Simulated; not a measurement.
# AlSiH4Cl (SMILES [SiH3][AlH][Cl]): revPBE/aug-cc-pVDZ

What is the electronic atomisation energy of AlSiH4Cl at revPBE/aug-cc-pVDZ? 

The results are computed with an electronic-structure code.

67 further runs of the same task are left out: 67 set aside as unsound or not needed.

## Step 1: The system as given

AlSiH4Cl: 7 atoms, total charge 0, spin state singlet. SMILES: `[SiH3][AlH][Cl]`. The coordinates come from a PBE0-D4/def2-TZVP relaxation.

Bond lengths: Si1–Al2 2.446 Å, Al2–Cl3 2.104 Å, Si1–H4 1.490 Å, Si1–H5 1.490 Å, Si1–H6 1.489 Å, Al2–H7 1.581 Å. Angles: Si1–Al2–Cl3 116.2°, Si1–Al2–H7 127.5°, Cl3–Al2–H7 116.3°, Al2–Si1–H4 110.2°, Al2–Si1–H5 110.2°, Al2–Si1–H6 112.2°, H4–Si1–H5 107.8°, H4–Si1–H6 108.2°, H5–Si1–H6 108.1°.

## Step 2: A single-point energy at revPBE/aug-cc-pVDZ

The input, in.yaml:

```yaml
basis:
  gaussian:
    orbitals: aug-cc-pVDZ
crystal:
  periodic: [false, false, false]
  atoms:
    - symbol: Si
      position_ang: [-0.861200, 0.582500, -0.311200]
    - symbol: Al
      position_ang: [1.094800, -0.612400, 0.543100]
    - symbol: Cl
      position_ang: [1.783400, -2.223100, -0.622900]
    - symbol: H
      position_ang: [-2.012700, -0.351800, -0.455300]
    - symbol: H
      position_ang: [-0.567600, 1.154700, -1.655100]
    - symbol: H
      position_ang: [-1.276600, 1.696100, 0.586300]
    - symbol: H
      position_ang: [1.901100, -0.314000, 1.869500]
magnetization:
  spin_polarized: false
hamiltonian:
  xc: {name: revPBE}
accuracy: high
output:
  orbitals: {seedname: orbitals}
```

Run with:

```bash
dft run in.yaml --threads 1 --pin off --max-ram 3480MiB --events-out events.jsonl --progress --plain --runs-dir runs
```

The log of the run:

```text
Warning: RAYON_NUM_THREADS=1 ignored (pool sized by the plan → 1); use --threads N
Functional definition: revPBE
  name "revPBE"
  parameter kappa = 1.245
  parameter beta = 0.06672455060314922
  exchange = pbe_x(kappa = kappa, mu = beta*pi^2/3)
  correlation = pbe_c(beta = beta)
2369 factors; integrals over basis functions are off by at most 4.1e-9 eV
mean field evaluation 1: about -27056.4887 eV, gradient 2.2e1 eV
mean field evaluation 2: about -27057.1759 eV, gradient 1.9e1 eV
mean field evaluation 4: about -27058.4600 eV, gradient 1.4e0 eV
mean field evaluation 8: about -27058.4641 eV, gradient 1.3e-2 eV
mean field evaluation 16: about -27058.4641 eV, gradient 1.6e-6 eV
mean field -27058.46405311 eV, -994.3802130662 hartree, gradient 1.9e-8 eV, S^2 0.000000; 0 other end points of the search recorded, 0 dependent functions left out
reference -27058.46406579 eV, -994.3802135322 hartree; 24, 24 occupied and 93, 93 virtual orbitals, 2369 factors
Total energy: -27058.46406579 eV, -994.3802135322 hartree
```

Wall time 9 s (1 thread of Intel Xeon 6975P-C (Granite Rapids), shared host); peak memory 0.37 GiB.

## Step 3: The Al atom, same level

The input, run.yaml:

```yaml
crystal:
  periodic: [false, false, false]
  atoms:
    - symbol: Al
      position_ang: [0.000000, 0.000000, 0.000000]
basis:
  gaussian:
    orbitals: aug-cc-pVDZ
magnetization:
  spin_polarized: true
  initial_magnetization: 1
hamiltonian:
  xc: {name: revPBE}
accuracy: high
```

Run the same way, it converges to -242.31067 Eh (log not shown).

## Step 4: The Cl atom, same level

The input, job.yaml:

```yaml
basis:
  gaussian: {orbitals: aug-cc-pVDZ}
crystal:
  periodic: [false, false, false]
  atoms:
    - {symbol: Cl, position_ang: [0.000000, 0.000000, 0.000000]}
magnetization: {spin_polarized: true, initial_magnetization: 1}
hamiltonian: {xc: {name: revPBE}}
accuracy: high
```

Run the same way, it converges to -460.06019 Eh (log not shown).

## Step 5: The H atom at the same level

The input, molecule.yaml:

```yaml
basis:
  gaussian: {orbitals: aug-cc-pVDZ}
crystal:
  periodic: [false, false, false]
  atoms:
    - {symbol: H, position_ang: [0.000000, 0.000000, 0.000000]}
magnetization: {spin_polarized: true, initial_magnetization: 1}
hamiltonian: {xc: {name: revPBE}}
accuracy: high
```

Run with:

```bash
dft run molecule.yaml --threads 1 --pin off --max-ram 3480MiB --events-out events.jsonl --progress --plain --runs-dir runs
```

The log of the run:

```text
Warning: RAYON_NUM_THREADS=1 ignored (pool sized by the plan → 1); use --threads N
[... 6 set-up lines as earlier in the session ...]
42 factors; integrals over basis functions are off by at most 4.4e-8 eV
mean field evaluation 1: about -13.7035 eV, gradient 6.2e-1 eV
mean field evaluation 2: about -13.7100 eV, gradient 1.1e-1 eV
mean field evaluation 4: about -13.7089 eV, gradient 7.8e-4 eV
mean field evaluation 8: about -13.7089 eV, gradient 5.8e-9 eV
mean field -13.70891630 eV, -0.5037933817 hartree, gradient 4.2e-8 eV, S^2 0.750000; 0 other end points of the search recorded, 0 dependent functions left out
reference -13.70892273 eV, -0.5037936180 hartree; 1, 0 occupied and 8, 9 virtual orbitals, 42 factors
Total energy: -13.70892273 eV, -0.5037936180 hartree
```

Run time: 0.1 s. Hardware: 1 thread of Intel Xeon 6975P-C (Granite Rapids), shared host.

## Step 6: The Si atom

The input, molecule.yaml:

```yaml
crystal:
  periodic: [false, false, false]
  atoms:
    - {symbol: Si, position_ang: [0.000000, 0.000000, 0.000000]}
basis:
  gaussian:
    orbitals: aug-cc-pVDZ
hamiltonian:
  xc: {name: revPBE}
accuracy: high
magnetization:
  spin_polarized: true
  initial_magnetization: 2
```

Run the same way, it converges to -289.31319 Eh (log not shown).

## Step 7: Results

Level: revPBE/aug-cc-pVDZ.

| quantity | value |
| --- | --- |
| molecule: total energy | -994.38021 Eh |
| molecule: HOMO energy | -6.68 eV |
| molecule: LUMO energy | -2.73 eV |
| molecule: HOMO–LUMO gap | 3.96 eV |
| Al atom: total energy | -242.31067 Eh |
| Al atom: ⟨S²⟩ | 0.756 |
| Cl atom: total energy | -460.06019 Eh |
| Cl atom: ⟨S²⟩ | 0.752 |
| H atom: total energy | -0.50379 Eh |
| H atom: ⟨S²⟩ | 0.750 |
| Si atom: total energy | -289.31319 Eh |
| Si atom: ⟨S²⟩ | 2.004 |
| electronic atomisation energy | 18.531 eV |

**Reading.** Taking the molecule apart into free atoms costs 18.53 eV (1788 kJ/mol), before zero-point energy and without spin-orbit coupling.
